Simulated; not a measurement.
# C3H7NSi: ladder of methods at one geometry, by script

How do the methods compare on C3H7NSi, in result and in cost? A script is to give a ladder of methods at one geometry; the system is C3H7NSi.

Computed with an electronic-structure code, driven from Python. The levels of theory stand in the script.

## (1) Starting point

Bond lengths: C1–C2 1.286 Å, C2–Si3 1.802 Å, Si3–C4 1.857 Å, Si3–N5 1.684 Å, C4–N5 1.485 Å, C1–H6 1.163 Å, C1–H7 1.065 Å, C2–H8 1.080 Å, Si3–H9 1.535 Å, C4–H10 1.009 Å, C4–H11 1.099 Å, N5–H12 0.991 Å. Angles (14 of 21 angles, heavy atoms first): C1–C2–Si3 127.8°, C2–Si3–C4 122.0°, C2–Si3–N5 109.5°, C4–Si3–N5 49.3°, Si3–C4–N5 59.3°, Si3–N5–C4 71.4°, C1–C2–H8 119.8°, Si3–C2–H8 112.4°, C2–C1–H6 121.8°, C2–C1–H7 124.8°, C2–Si3–H9 117.9°, C4–Si3–H9 120.0°, N5–Si3–H9 107.2°, Si3–C4–H10 118.2°.

No structure file is read: the coordinates are typed or built in the script.

## (2) The code

run_methods.py reads:

```python
"""C3H7NSi at several levels of theory."""

from pathlib import Path

import dft as az
import numpy as np

params = {
    "basis_set": "def2-SVP",
}

GEOMETRY = """
C    -1.59840   -0.53880    1.30900
C    -0.39390   -0.80380    0.94570
Si    0.83290    0.33140    0.27330
C     1.38490    0.24840   -1.49830
N     0.21470    1.07470   -1.10540
H    -2.04610    0.53040    1.21150
H    -2.29010   -1.25440    1.68840
H    -0.01090   -1.80800    1.05000
H     1.36210    1.44210    1.19060
H     2.22970    0.73420   -1.75810
H     1.06390   -0.67860   -1.99420
H    -0.67170    0.66720   -1.27860
"""


def main() -> None:
    mol = az.Crystal.molecule()
    for line in GEOMETRY.strip().splitlines():
        symbol, *xyz = line.split()
        mol = mol.atom(symbol, [float(v) for v in xyz])

    setup = mol.calculation().basis(gaussian=params["basis_set"])

    print("functional    E (Ha)        dipole (D)   HOMO (eV)  LUMO (eV)")
    for name in ["pbe0", "cam_b3lyp", "blyp", "b3lyp"]:
        r = setup.functional(name).forces().orbitals().run(threads=1, runs_dir="runs").report
        lines = Path(r["orbitals_path"]).read_text().splitlines()
        field_of = lambda key: [line.split("=")[1].strip() for line in lines if line.startswith(key)]
        orbitals = [(27.211386 * float(e), s, float(n)) for e, s, n in zip(field_of("Ene="), field_of("Spin="), field_of("Occup="))]
        homo = max(e for e, _, n in orbitals if n > 0.5)
        lumo = min(e for e, _, n in orbitals if n < 0.5)
        dipole = 4.803205 * np.linalg.norm(r["charge_distribution"]["dipole_moment_e_ang"])
        print(f"{name:10s} {r['free_energy_ev'] / 27.211386246:14.6f} {dipole:9.3f} {homo:11.3f} {lumo:10.3f}")


if __name__ == "__main__":
    main()
```

## (3) What the engine is handed

The package turns the script's settings into the engine's input (first run):

```yaml
crystal:
  periodic: [false, false, false]
  atoms:
    - { symbol: C, position_ang: [-1.5984, -0.5388, 1.309] }
    - { symbol: C, position_ang: [-0.3939, -0.8038, 0.9457] }
    - { symbol: Si, position_ang: [0.8329, 0.3314, 0.2733] }
    - { symbol: C, position_ang: [1.3849, 0.2484, -1.4983] }
    - { symbol: "N", position_ang: [0.2147, 1.0747, -1.1054] }
    - { symbol: H, position_ang: [-2.0461, 0.5304, 1.2115] }
    - { symbol: H, position_ang: [-2.2901, -1.2544, 1.6884] }
    - { symbol: H, position_ang: [-0.0109, -1.808, 1.05] }
    - { symbol: H, position_ang: [1.3621, 1.4421, 1.1906] }
    - { symbol: H, position_ang: [2.2297, 0.7342, -1.7581] }
    - { symbol: H, position_ang: [1.0639, -0.6786, -1.9942] }
    - { symbol: H, position_ang: [-0.6717, 0.6672, -1.2786] }
basis:
  gaussian:
    orbitals: def2-SVP
hamiltonian:
  xc: pbe0
output:
  orbitals: {}
  forces: true
```

## (4) Running it

Started as:

```bash
$ python run_methods.py
```

What it wrote:

```text
functional    E (Ha)        dipole (D)   HOMO (eV)  LUMO (eV)
pbe0          -462.126294     2.398      -6.170     -0.674
cam_b3lyp     -462.358601     2.453      -7.454      0.540
blyp          -462.360196     2.236      -4.710     -1.417
b3lyp         -462.475028     2.368      -5.899     -0.833
```

It took 20 s on 1 thread of Arm Neoverse V2, shared host; peak memory 0.32 GiB.

## (5) What changed from run to run

The engine's inputs for the other runs:

Run 2, against run 1:

```diff
@@ -20 +20 @@
-  xc: pbe0
+  xc: cam_b3lyp
```

Run 3, against run 1:

```diff
@@ -20 +20 @@
-  xc: pbe0
+  xc: blyp
```

Run 4, against run 1:

```diff
@@ -20 +20 @@
-  xc: pbe0
+  xc: b3lyp
```

Lines on the test bed's own set-up are left out of the output.

## (6) The runs side by side

From the records of these 4 runs:

```
run  functional  energy (eV)  SCF cycles  CPU time (s)
  1        pbe0  -12575.0971          18             5
  2   cam_b3lyp  -12581.4185          19           5.7
  3        blyp  -12581.4619          21           3.8
  4       b3lyp  -12584.5866          18             5
```

Totals under unlike functionals or potentials can't be compared directly.

The fields below are those of run 1.

## (7) Orbitals and fields

Orbitals, density, ELF and potential are computed afterwards from the orbital file.

Frontier orbitals at PBE0/def2-SVP, with the share of their density that lies nearest to each atom:

```
orbital  energy (eV)                                                      lies on
 HOMO-1        -8.13                                   N5 36 %; Si3 14 %; C4 14 %
   HOMO        -6.17                                   N5 46 %; Si3 17 %; C4 15 %
   LUMO        -0.67  C1, C2 about 26 % each; Si3 13 %; H7, H8, H9 about 8 % each
```

ELF in a plane through or near 5 of the atoms.

Values, 10 rows by 14 columns:
```
0.00 0.00 0.00 0.00 0.00 0.00 0.00 0.00 0.00 0.00 0.00 0.00 0.00 0.00
0.00 0.00 0.00 0.00 0.00 0.01 0.10 0.03 0.00 0.00 0.00 0.00 0.00 0.00
0.00 0.00 0.00 0.00 0.00 0.19 0.76 0.58 0.01 0.00 0.00 0.00 0.00 0.00
0.00 0.00 0.00 0.00 0.01 0.08 0.51 0.34 0.02 0.11 0.12 0.01 0.00 0.00
0.00 0.00 0.71 0.94 0.41 0.33 0.20 0.25 0.29 0.61 0.50 0.14 0.01 0.00
0.00 0.00 0.79 0.98 0.30 0.56 0.22 0.62 0.61 0.35 0.96 0.98 0.51 0.00
0.00 0.00 0.03 0.15 0.95 0.96 0.03 0.16 0.54 0.30 0.82 0.97 0.29 0.00
0.00 0.00 0.00 0.15 0.98 0.97 0.02 0.01 0.09 0.04 0.02 0.04 0.00 0.00
0.00 0.00 0.00 0.00 0.02 0.02 0.00 0.00 0.00 0.00 0.00 0.00 0.00 0.00
0.00 0.00 0.00 0.00 0.00 0.00 0.00 0.00 0.00 0.00 0.00 0.00 0.00 0.00
```
The map spans 11.3 Å across and 9.2 Å up, centred on the molecule. Atoms in the plane (x, y in Å): C1 (2.1, 0.0), C4 (-2.0, -0.4), H7 (3.1, -0.5), H10 (-2.9, 0.0), H11 (-1.9, -1.4).

log10 of the density (e/Å³) in the same plane.

Values, 10 rows by 14 columns:
```
-4.0 -4.0 -4.0 -4.0 -4.0 -4.0 -4.0 -4.0 -4.0 -4.0 -4.0 -4.0 -4.0 -4.0
-4.0 -4.0 -4.0 -4.0 -3.9 -3.0 -2.7 -2.9 -3.6 -4.0 -4.0 -4.0 -4.0 -4.0
-4.0 -4.0 -4.0 -4.0 -3.0 -2.0 -1.5 -1.8 -2.6 -3.2 -3.5 -4.0 -4.0 -4.0
-4.0 -4.0 -3.3 -2.7 -2.1 -1.2 -0.7 -1.0 -1.8 -1.6 -1.9 -2.8 -3.8 -4.0
-4.0 -3.4 -1.9 -0.9 -0.6 -0.3  0.2 -0.4 -0.6 -0.2 -0.6 -1.7 -2.7 -4.0
-4.0 -3.2 -1.5 -0.2  0.5  0.1 -0.4 -0.4  0.1  0.5  0.2 -0.7 -2.1 -3.7
-4.0 -3.7 -2.4 -1.3 -0.1 -0.1 -1.4 -1.3 -0.8 -0.9 -0.8 -1.3 -2.4 -3.9
-4.0 -4.0 -3.2 -2.2 -1.1 -1.1 -2.2 -2.4 -2.1 -2.2 -2.4 -2.8 -3.5 -4.0
-4.0 -4.0 -4.0 -3.6 -2.9 -2.9 -3.6 -4.0 -3.9 -4.0 -4.0 -4.0 -4.0 -4.0
-4.0 -4.0 -4.0 -4.0 -4.0 -4.0 -4.0 -4.0 -4.0 -4.0 -4.0 -4.0 -4.0 -4.0
```
The map spans 11.3 Å across and 9.2 Å up, centred on the molecule. Atoms in the plane (x, y in Å): C1 (2.1, 0.0), C4 (-2.0, -0.4), H7 (3.1, -0.5), H10 (-2.9, 0.0), H11 (-1.9, -1.4).

On the surface of density 0.002 e/bohr³ the electrostatic potential runs from -1.88 V near N5 to 1.21 V near H12.

## (8) Results

| quantity | value |
| --- | --- |
| runs compared | 4 |
| HOMO-LUMO gap of the mean field (PBE0/def2-SVP) | 5.50 eV |

What this shows: All 4 runs converged (18 to 21 cycles). The geometry is a force-field or estimated start, not a minimum of this method, and the basis set is short of its limit. A lower total doesn't mark the better method: functionals have no common bound, and MP2 and coupled cluster aren't variational. b3lyp holds the VWN-RPA fit, as in Gaussian; the form of ORCA and Turbomole is b3lyp5. Levels such as HOMO and LUMO are orbital energies: with these approximate functionals they aren't the ionisation energy and electron affinity, and their gap isn't the fundamental gap.
